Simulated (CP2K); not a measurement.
**SnHOF2 (SMILES [OH][Sn]([F])[F]) at U-wB97X/TZVP-MOLOPT-SCAN-GTH (core potential, admm exchange DEFAULT, admm type ADMMP, ngrids 4)**

What is the vertical ionisation energy of SnHOF2 at U-wB97X/TZVP-MOLOPT-SCAN-GTH (core potential, admm exchange DEFAULT, admm type ADMMP, ngrids 4)? 

The results are computed with CP2K 2026.2.

1 further run of the same task is left out (it didn't finish).

### Step 1. The structure to begin with

SnHOF2: 5 atoms, total charge 0, spin state doublet. As SMILES, `[OH][Sn]([F])[F]`. The shape comes from GFN2-xTB, which is rough for such elements, and wasn't checked as a minimum. This is one conformer, not always the lowest.

Bond lengths: O1–Sn2 2.122 Å, Sn2–F3 2.168 Å, Sn2–F4 2.197 Å, O1–H5 0.961 Å. Angles: O1–Sn2–F3 101.4°, O1–Sn2–F4 120.0°, F3–Sn2–F4 122.3°, Sn2–O1–H5 117.3°.

### Step 2. Energy and gradient at U-wB97X/TZVP-MOLOPT-SCAN-GTH (core potential, admm exchange DEFAULT, admm type ADMMP, ngrids 4)

molecule.xyz

```xyz
5

O     -0.393560     1.462020    -0.244930
Sn    -0.260070    -0.558420     0.389110
F      1.887940    -0.848090     0.446560
F     -1.625920    -2.063380    -0.445490
H      0.391610     2.007860    -0.145250
```

molecule.inp

```
&FORCE_EVAL
 METHOD Quickstep
 &DFT
  BASIS_SET_FILE_NAME BASIS_MOLOPT_UZH
  BASIS_SET_FILE_NAME BASIS_ADMM_UZH
  POTENTIAL_FILE_NAME GTH_POTENTIALS
  MULTIPLICITY 2
  UKS T
  &QS
   METHOD GPW
   EPS_DEFAULT 1.0E-10
  &END QS
  &MGRID
   CUTOFF 350
   REL_CUTOFF 50
   NGRIDS 4
  &END MGRID
  &POISSON
   PERIODIC NONE
   POISSON_SOLVER MULTIPOLE
  &END POISSON
  &SCF
   SCF_GUESS ATOMIC
   EPS_SCF 1.0E-06
   MAX_SCF 40
   &OT
    MINIMIZER CG
    PRECONDITIONER FULL_ALL
   &END OT
   &OUTER_SCF
    EPS_SCF 1.0E-06
    MAX_SCF 10
   &END OUTER_SCF
  &END SCF
  &XC
   &XC_FUNCTIONAL
    &HYB_GGA_XC_WB97X
    &END HYB_GGA_XC_WB97X
   &END XC_FUNCTIONAL
   &HF
    FRACTION 1.0
    &SCREENING
     EPS_SCHWARZ 1.0E-09
    &END SCREENING
    &INTERACTION_POTENTIAL
     POTENTIAL_TYPE MIX_CL
     SCALE_COULOMB 0.157706
     SCALE_LONGRANGE 0.842294
     OMEGA 0.3
    &END INTERACTION_POTENTIAL
    &MEMORY
     MAX_MEMORY 1050
    &END MEMORY
   &END HF
  &END XC
  &AUXILIARY_DENSITY_MATRIX_METHOD
   ADMM_TYPE ADMMP
   EXCH_CORRECTION_FUNC DEFAULT
  &END AUXILIARY_DENSITY_MATRIX_METHOD
  &PRINT
   &MOMENTS
    PERIODIC F
    REFERENCE COM
    MAX_MOMENT 1
   &END MOMENTS
   &MO_CUBES
    NLUMO 5
    NHOMO -1
    WRITE_CUBE F
   &END MO_CUBES
   &HIRSHFELD OFF
   &END HIRSHFELD
  &END PRINT
 &END DFT
 &SUBSYS
  &CELL
   ABC 10.5 11.1 7.9
   PERIODIC NONE
  &END CELL
  &TOPOLOGY
   COORD_FILE_NAME molecule.xyz
   COORD_FILE_FORMAT XYZ
   &CENTER_COORDINATES
   &END CENTER_COORDINATES
  &END TOPOLOGY
  &KIND O
   BASIS_SET ORB TZVP-MOLOPT-SCAN-GTH-q6
   BASIS_SET AUX_FIT admm-dz-q6
   POTENTIAL GTH-PADE-q6
  &END KIND
  &KIND Sn
   BASIS_SET ORB TZVP-MOLOPT-SCAN-GTH-q4
   BASIS_SET AUX_FIT admm-dz-q4
   POTENTIAL GTH-PADE-q4
  &END KIND
  &KIND F
   BASIS_SET ORB TZVP-MOLOPT-SCAN-GTH-q7
   BASIS_SET AUX_FIT admm-dz-q7
   POTENTIAL GTH-PADE-q7
  &END KIND
  &KIND H
   BASIS_SET ORB TZVP-MOLOPT-SCAN-GTH-q1
   BASIS_SET AUX_FIT admm-dz-q1
   POTENTIAL GTH-PADE-q1
  &END KIND
 &END SUBSYS
 &PRINT
  &FORCES ON
  &END FORCES
 &END PRINT
&END FORCE_EVAL

&GLOBAL
 PROJECT_NAME molecule
 RUN_TYPE ENERGY_FORCE
 PRINT_LEVEL MEDIUM
&END GLOBAL
```

Started as:

```
$ OMP_NUM_THREADS=1 cp2k.psmp -i molecule.inp -o molecule.out
```

Output:

```text
CP2K| version string:                                       CP2K version 2026.2
[...]
 GLOBAL| Method name                                                        CP2K
[...]
 GLOBAL| Run type                                                   ENERGY_FORCE
[...]
 DFT| Spin unrestricted (spin-polarized) Kohn-Sham calculation               UKS
 DFT| Multiplicity                                                             2
[...]
 DFT| Charge                                                                   0
[...]
 FUNCTIONAL| HYB_GGA_XC_WB97X:
[...]
 QS| Method:                                                                 GPW
[...]
 QS| Density cutoff [a.u.]:                                                175.0
[...]
 QS| Relative density cutoff [a.u.]:                                        25.0
[...]
                             - Atoms:                                          5
[...]
                             - Spherical basis functions:                     74
[...]
 Number of electrons:                                                         13
[...]
     1 OT CG       0.15E+00   11.7     0.09405968       -66.2561455249 -6.63E+01
[...]
     9 OT CG       0.21E+00   10.5     0.00000064       -68.6267290140 -1.87E-10
  *** SCF run converged in     9 steps ***
[...]
  Overlap energy of the core charge distribution:               0.00000004492485
  Self energy of the core charge distribution:               -176.39156717475342
  Core Hamiltonian energy:                                     49.18058110034424
  Hartree energy:                                              72.51485916851684
  Exchange-correlation energy:                                 -8.63966268925391
  Hartree-Fock Exchange energy:                                -5.29093946378945
  Total energy:                                               -68.62672901401083
[...]
                     Mulliken Population Analysis
 #  Atom  Element  Kind  Atomic population (alpha,beta) Net charge  Spin moment
       1     O        1         3.455948     3.197593    -0.653540     0.258355
       2     Sn       2         1.451429     1.073836     1.474735     0.377593
       3     F        3         3.854093     3.720106    -0.574199     0.133987
       4     F        3         3.878080     3.644570    -0.522650     0.233509
       5     H        4         0.360450     0.363895     0.275655    -0.003444
 # Total charge and spin       13.000000    12.000000     0.000000     1.000000
[...]
  Dipole moment [Debye]
    X= -0.3313690E+00 Y=  0.1978320E+01 Z=  0.1945767E+01  Total=      2.7945598
[...]
 WARNING : did not converge in ot_eigensolver
 number of iterations          299  exceeded maximum
 current gradient / target gradient   1.3720221620209188E-004  /    1.0000000000000001E-005
[...]
 WARNING : did not converge in ot_eigensolver
 number of iterations          299  exceeded maximum
 current gradient / target gradient   1.4627759054304953E-005  /    1.0000000000000001E-005
[...]
 HOMO - LUMO gap [eV] :    7.958614
[...]
 ENERGY| Total FORCE_EVAL ( QS ) energy [hartree]            -68.626729014170394
 FORCES| Atomic forces [hartree/bohr]
 FORCES|   Atom     x               y               z               |f|
 FORCES|      1 -1.09855821E-02 -2.88383041E-02  2.91069775E-02   4.24210671E-02
 FORCES|      2  2.61745709E-02  4.55058875E-03 -2.46638000E-02   3.62507800E-02
 FORCES|      3 -5.08306192E-02  6.15129240E-02 -1.20141126E-03   7.98062345E-02
 FORCES|      4  4.38594327E-02 -3.25957731E-03  2.59945305E-02   5.10880641E-02
 FORCES|      5  9.75555147E-03 -4.00737200E-03  3.23842189E-03   1.10325514E-02
 FORCES| Sum     1.79733538E-02  2.99582594E-02  3.24747187E-02
 FORCES| Total atomic force                                       4.76984916E-02
[...]
```

It took 13 min on 1 thread of Arm Neoverse V1, shared host; peak memory 0.91 GiB.

### Step 3. The singlet cation

molecule.xyz is that of step 2.

mol.inp

```
&GLOBAL
  PROJECT_NAME mol
  RUN_TYPE ENERGY_FORCE
  PRINT_LEVEL MEDIUM
&END GLOBAL
&FORCE_EVAL
  METHOD Quickstep
  &DFT
    BASIS_SET_FILE_NAME BASIS_MOLOPT_UZH
    BASIS_SET_FILE_NAME BASIS_ADMM_UZH
    POTENTIAL_FILE_NAME GTH_POTENTIALS
    CHARGE 1
    &QS
      METHOD GPW
      EPS_DEFAULT 1.0E-10
    &END QS
    &MGRID
      CUTOFF 350
      REL_CUTOFF 50
      NGRIDS 4
    &END MGRID
    # cluster boundary conditions
    &POISSON
      PERIODIC NONE
      POISSON_SOLVER MULTIPOLE
    &END POISSON
    # self-consistent field
    &SCF
      SCF_GUESS ATOMIC
      EPS_SCF 1.0E-06
      MAX_SCF 100
      ADDED_MOS 3
      &DIAGONALIZATION
        ALGORITHM STANDARD
      &END DIAGONALIZATION
      &MIXING
        METHOD DIRECT_P_MIXING
        ALPHA 0.4
      &END MIXING
    &END SCF
    &XC
      &XC_FUNCTIONAL
        &HYB_GGA_XC_WB97X
        &END HYB_GGA_XC_WB97X
      &END XC_FUNCTIONAL
      # exact exchange
      &HF
        FRACTION 1.0
        &SCREENING
          EPS_SCHWARZ 1.0E-09
        &END SCREENING
        &INTERACTION_POTENTIAL
          POTENTIAL_TYPE MIX_CL
          SCALE_COULOMB 0.157706
          SCALE_LONGRANGE 0.842294
          OMEGA 0.3
        &END INTERACTION_POTENTIAL
        &MEMORY
          MAX_MEMORY 1050
        &END MEMORY
      &END HF
    &END XC
    &AUXILIARY_DENSITY_MATRIX_METHOD
      ADMM_TYPE ADMMP
      EXCH_CORRECTION_FUNC DEFAULT
    &END AUXILIARY_DENSITY_MATRIX_METHOD
    # extra output
    &PRINT
      &MOMENTS
        PERIODIC F
        REFERENCE COM
        MAX_MOMENT 1
      &END MOMENTS
      &MO ON
        ENERGIES T
        OCCUPATION_NUMBERS T
        NDIGITS 6
        &EACH
          QS_SCF 0
        &END EACH
        ADD_LAST NUMERIC
      &END MO
      &HIRSHFELD OFF
      &END HIRSHFELD
    &END PRINT
  &END DFT
  &SUBSYS
    &CELL
      ABC 10.5 11.1 7.9
      PERIODIC NONE
    &END CELL
    &TOPOLOGY
      COORD_FILE_NAME molecule.xyz
      COORD_FILE_FORMAT XYZ
      &CENTER_COORDINATES
      &END CENTER_COORDINATES
    &END TOPOLOGY
    &KIND O
      BASIS_SET ORB TZVP-MOLOPT-SCAN-GTH-q6
      BASIS_SET AUX_FIT admm-dz-q6
      POTENTIAL GTH-PADE-q6
    &END KIND
    &KIND Sn
      BASIS_SET ORB TZVP-MOLOPT-SCAN-GTH-q4
      BASIS_SET AUX_FIT admm-dz-q4
      POTENTIAL GTH-PADE-q4
    &END KIND
    &KIND F
      BASIS_SET ORB TZVP-MOLOPT-SCAN-GTH-q7
      BASIS_SET AUX_FIT admm-dz-q7
      POTENTIAL GTH-PADE-q7
    &END KIND
    &KIND H
      BASIS_SET ORB TZVP-MOLOPT-SCAN-GTH-q1
      BASIS_SET AUX_FIT admm-dz-q1
      POTENTIAL GTH-PADE-q1
    &END KIND
  &END SUBSYS
  &PRINT
    &FORCES ON
    &END FORCES
  &END PRINT
&END FORCE_EVAL
```

Started as:

```
$ OMP_NUM_THREADS=1 cp2k.psmp -i mol.inp > mol.out 2>&1
```

Output, cut to the lines that bear on the results:

```text
CP2K| version string:                                       CP2K version 2026.2
[...]
 GLOBAL| Method name                                                        CP2K
[...]
 GLOBAL| Run type                                                   ENERGY_FORCE
[...]
 DFT| Spin restricted Kohn-Sham (RKS) calculation                            RKS
 DFT| Multiplicity                                                             1
[...]
 DFT| Charge                                                                   1
[...]
 FUNCTIONAL| HYB_GGA_XC_WB97X:
[...]
 QS| Method:                                                                 GPW
[...]
 QS| Density cutoff [a.u.]:                                                175.0
[...]
 QS| Relative density cutoff [a.u.]:                                        25.0
[...]
                             - Atoms:                                          5
[...]
                             - Spherical basis functions:                     74
[...]
 Number of electrons:                                                         24
[...]
     1 P_Mix/Diag. 0.40E+00    5.0     1.37579774       -65.8456969073 -6.58E+01
[...]
    32 DIIS/Diag.  0.17E-05    4.1     0.00000076       -68.2111452050 -1.20E-10
  *** SCF run converged in    32 steps ***
[...]
  Overlap energy of the core charge distribution:               0.00000004492485
  Self energy of the core charge distribution:               -176.39156717475342
  Core Hamiltonian energy:                                     48.58557343917867
  Hartree energy:                                              73.12872735280131
  Exchange-correlation energy:                                 -8.44672839872965
  Hartree-Fock Exchange energy:                                -5.08715046844797
  Total energy:                                               -68.21114520502623
[...]
                     Mulliken Population Analysis
 #  Atom  Element  Kind  Atomic population                           Net charge
       1     O        1          6.454346                             -0.454346
       2     Sn       2          2.151554                              1.848446
       3     F        3          7.385894                             -0.385894
[...]
 ENERGY| Total FORCE_EVAL ( QS ) energy [hartree]            -68.211145204947584
[...]
```

Wall time 2.3 min (1 thread of Arm Neoverse V1, shared host); peak memory 0.69 GiB.

### Step 4. Outcome

Level: U-wB97X/TZVP-MOLOPT-SCAN-GTH (core potential, admm exchange DEFAULT, admm type ADMMP, ngrids 4).

```
                                          quantity         value
                      doublet SnHOF2: total energy  -68.62673 Eh
                     doublet SnHOF2: dipole moment        2.79 D
doublet SnHOF2: HOMO energy (highest over α and β)     -10.98 eV
 doublet SnHOF2: LUMO energy (lowest over α and β)      -4.01 eV
                              doublet SnHOF2: ⟨S²⟩         0.770
                      singlet cation: total energy  -68.21115 Eh
                       singlet cation: HOMO energy     -18.79 eV
                       singlet cation: LUMO energy     -11.58 eV
                     singlet cation: HOMO–LUMO gap       7.20 eV
vertical ionisation energy (to the singlet cation)     11.309 eV
```

**Reading.** The vertical ionisation energy comes to 11.31 eV (261 kcal/mol). Only the singlet of the ionised species was computed; a triplet could lie lower.
